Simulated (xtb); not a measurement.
# GFN2-xTB run of CH8B2O (diborane mono OMe)


The results are computed with xtb 6.7.1.

2 further runs of the same task are left out: 1 that didn't finish, 1 set aside as unsound or not needed.

**1. Starting point**

CH8B2O has 12 atoms, charge 0, and is taken as a singlet. The coordinates come from a GFN1-xTB relaxation.

Bond lengths: B1–O2 1.355 Å, O2–C3 1.413 Å, B1–B6 1.866 Å, B1–H4 1.177 Å, H5–B6 1.285 Å, B6–H7 1.184 Å, B6–H8 1.183 Å, B6–H9 1.279 Å, C3–H10 1.097 Å, C3–H11 1.097 Å, C3–H12 1.092 Å. Some angles: B1–O2–C3 126.2°, O2–B1–B6 124.1°, O2–B1–H4 117.6°, H4–B1–B6 118.2°, O2–C3–H10 110.9°, O2–C3–H11 110.8°, O2–C3–H12 107.9°, B1–B6–H5 49.6°, B1–B6–H7 120.6°, B1–B6–H8 119.1°.

**2. Energy and gradient at GFN2-xTB**

Input file mol.xyz:

```xyz
12

B      0.95760     0.25471     0.40230
O      0.54701     1.06374    -0.60454
C     -0.67436     0.96538    -1.30723
H      2.00877     0.47399     0.88398
H     -0.00802     0.03673     1.42419
B     -0.02546    -1.19278     1.04989
H     -1.08914    -1.45015     0.59790
H      0.41966    -1.84064     1.93407
H      0.84586    -1.15267     0.11380
H     -0.78601    -0.02684    -1.76042
H     -1.52490     1.14648    -0.63868
H     -0.67101     1.72204    -2.09526
```

The run is started by

```sh
$ xtb mol.xyz --json --grad --gfn 2 | tee out.txt
```

Output:

```text
* xtb version 6.7.1
[...]
          :  # basis functions                  24          :
[...]
          :  # electrons                        24          :
[...]
          :  Hamiltonian                  GFN2-xTB          :
[...]
          :  net charge                          0          :
          :  unpaired electrons                  0          :
[...]
   *** convergence criteria satisfied after 13 iterations ***
[...]
         ::                     SUMMARY                     ::
         :::::::::::::::::::::::::::::::::::::::::::::::::::::
         :: total energy             -12.760172571368 Eh    ::
         :: gradient norm              0.012902867541 Eh/a0 ::
         :: HOMO-LUMO gap              6.162641629286 eV    ::
         ::.................................................::
         :: SCC energy               -12.875380768424 Eh    ::
         :: -> isotropic ES            0.065041148168 Eh    ::
         :: -> anisotropic ES          0.006747624417 Eh    ::
         :: -> anisotropic XC          0.003481356875 Eh    ::
         :: -> dispersion             -0.005239168827 Eh    ::
         :: repulsion energy           0.115208197056 Eh    ::
         :: add. restraining           0.000000000000 Eh    ::
         :: total charge              -0.000000000000 e     ::
         :::::::::::::::::::::::::::::::::::::::::::::::::::::
[...]
        12        2.0000           -0.4057199             -11.0402 (HOMO)
        13                         -0.1792470              -4.8776 (LUMO)
[...]
     #   Z          covCN         q      C6AA      α(0)
     1   5 B        3.628     0.311    17.362     6.802
     2   8 O        1.637    -0.327    19.504     5.961
     3   6 C        3.631     0.033    20.415     6.505
     4   1 H        0.937    -0.076     4.800     3.426
     5   1 H        1.415     0.002     3.000     2.704
     6   5 B        4.398     0.129    20.492     7.294
     7   1 H        0.934    -0.106     5.774     3.757
     8   1 H        0.934    -0.106     5.773     3.757
     9   1 H        1.373    -0.001     3.050     2.726
    10   1 H        0.924     0.043     2.414     2.430
    11   1 H        0.924     0.042     2.418     2.432
    12   1 H        0.924     0.056     2.246     2.344
[...]
     #   Z sym  total        # sym  WBO       # sym  WBO       # sym  WBO
 ---------------------------------------------------------------------------
     1   5 B    3.461 --     2 O    1.173     4 H    0.956     5 H    0.435
                             6 B    0.429     9 H    0.421
     2   8 O    2.288 --     1 B    1.173     3 C    0.980
     3   6 C    3.947 --    12 H    0.982     2 O    0.980    10 H    0.977
                            11 H    0.977
     4   1 H    0.994 --     1 B    0.956
     5   1 H    1.000 --     6 B    0.539     1 B    0.435
     6   5 B    3.560 --     7 H    0.974     8 H    0.973     9 H    0.553
                             5 H    0.539     1 B    0.429
     7   1 H    0.989 --     6 B    0.974
     8   1 H    0.989 --     6 B    0.973
     9   1 H    1.000 --     6 B    0.553     1 B    0.421
    10   1 H    0.998 --     3 C    0.977
[...]
molecular dipole:
                 x           y           z       tot (Debye)
 q only:       -0.237       0.126      -0.259
   full:       -0.344       0.192      -0.382       1.394
molecular quadrupole (traceless):
[...]
          | TOTAL ENERGY              -12.760172571368 Eh   |
          | GRADIENT NORM               0.012902867541 Eh/α |
          | HOMO-LUMO GAP               6.162641629286 eV   |
           -------------------------------------------------
[...]
```

Standard error:

```text
normal termination of xtb
```

Run time: 0.025 s. Hardware: 1 thread of AMD EPYC 9R45 (Zen 5), shared host.

**3. Energy and forces at GFN2-xTB (ddCOSMO ethylacetate)**

Input file geo.gen:

```
12 C
 B O C H
   1  1      0.95760000      0.25471000      0.40230000
   2  2      0.54701000      1.06374000     -0.60454000
   3  3     -0.67436000      0.96538000     -1.30723000
   4  4      2.00877000      0.47399000      0.88398000
   5  4     -0.00802000      0.03673000      1.42419000
   6  1     -0.02546000     -1.19278000      1.04989000
   7  4     -1.08914000     -1.45015000      0.59790000
   8  4      0.41966000     -1.84064000      1.93407000
   9  4      0.84586000     -1.15267000      0.11380000
  10  4     -0.78601000     -0.02684000     -1.76042000
  11  4     -1.52490000      1.14648000     -0.63868000
  12  4     -0.67101000      1.72204000     -2.09526000
```

The run is started by

```sh
$ xtb geo.gen --cosmo ethylacetate --grad -c 0 -u 0 --gfn 2 -P 1 > out.txt
```

Output (excerpt; [...] marks lines left out):

```text
* xtb version 6.7.1
[...]
      * Solvation model:               COSMO
        Solvent                        ethylacetate
[...]
        Solvent mass                       7.2106E+01 g/mol
[...]
          :  # basis functions                  24          :
[...]
          :  # electrons                        24          :
[...]
          :  Hamiltonian                  GFN2-xTB          :
[...]
          :  net charge                          0          :
          :  unpaired electrons                  0          :
[...]
   *** convergence criteria satisfied after 14 iterations ***
[...]
         ::                     SUMMARY                     ::
         :::::::::::::::::::::::::::::::::::::::::::::::::::::
         :: total energy             -12.779597775636 Eh    ::
         :: total w/o Gsasa/hb       -12.762399066713 Eh    ::
         :: gradient norm              0.012822958276 Eh/a0 ::
         :: HOMO-LUMO gap              6.162860402320 eV    ::
         ::.................................................::
         :: SCC energy               -12.894805972692 Eh    ::
         :: -> isotropic ES            0.067438497877 Eh    ::
         :: -> anisotropic ES          0.006797525442 Eh    ::
         :: -> anisotropic XC          0.003744889595 Eh    ::
         :: -> dispersion             -0.005238060262 Eh    ::
         :: -> Gsolv                  -0.019673342908 Eh    ::
         ::    -> Gelec               -0.002474633986 Eh    ::
         ::    -> Gsasa               -0.017198708922 Eh    ::
         ::    -> Ghb                  0.000000000000 Eh    ::
         ::    -> Gshift               0.000000000000 Eh    ::
[...]
        12        2.0000           -0.4062483             -11.0546 (HOMO)
        13                         -0.1797673              -4.8917 (LUMO)
[...]
molecular dipole:
                 x           y           z       tot (Debye)
 q only:       -0.281       0.154      -0.311
   full:       -0.370       0.211      -0.416       1.513
molecular quadrupole (traceless):
[...]
          | TOTAL ENERGY              -12.779597775636 Eh   |
          | GRADIENT NORM               0.012822958276 Eh/α |
          | HOMO-LUMO GAP               6.162860402320 eV   |
           -------------------------------------------------
[...]
```

Standard error:

```text
normal termination of xtb
```

It took 0.11 s on 1 thread of AMD EPYC 9R45 (Zen 5), shared host.

**4. Results**

At GFN2-xTB:

| quantity | value |
| --- | --- |
| gas phase: total energy | -12.76017 Eh |
| gas phase: dipole moment | 1.39 D |
| gas phase: HOMO energy | -11.04 eV |
| gas phase: LUMO energy | -4.88 eV |
| gas phase: HOMO–LUMO gap | 6.16 eV |
| gas phase: dispersion energy | -13.76 kJ/mol |
| gas phase: largest force on an atom | 0.295 eV/Å |
| gas phase: mean polarisability (D4 model) | 50.1 bohr³ |
| ddCOSMO, ethylacetate: total energy | -12.77960 Eh |
| ddCOSMO, ethylacetate: dipole moment | 1.51 D |
| ddCOSMO, ethylacetate: HOMO energy | -11.05 eV |
| ddCOSMO, ethylacetate: LUMO energy | -4.89 eV |
| ddCOSMO, ethylacetate: HOMO–LUMO gap | 6.16 eV |
| ddCOSMO, ethylacetate: dispersion energy | -13.75 kJ/mol |
| ddCOSMO, ethylacetate: solvent term in the energy | -51.7 kJ/mol |
| ddCOSMO, ethylacetate: largest force on an atom | 0.275 eV/Å |
| ddCOSMO, ethylacetate: mean polarisability (D4 model) | 50.2 bohr³ |
| energy change from gas to solvent at fixed shape | -0.529 eV |

In words: The solvent model (ddCOSMO, ethylacetate) lowers the energy by 0.53 eV (−51.0 kJ/mol) at the same shape. The largest force (ddCOSMO, ethylacetate) is 0.28 eV/Å: the shape isn't a stationary point for this species at this level. The largest force (gas phase) is 0.29 eV/Å: the shape isn't a stationary point for this species at this level. Mulliken charges (gas phase) run from -0.33 on O2 to +0.31 on B1.
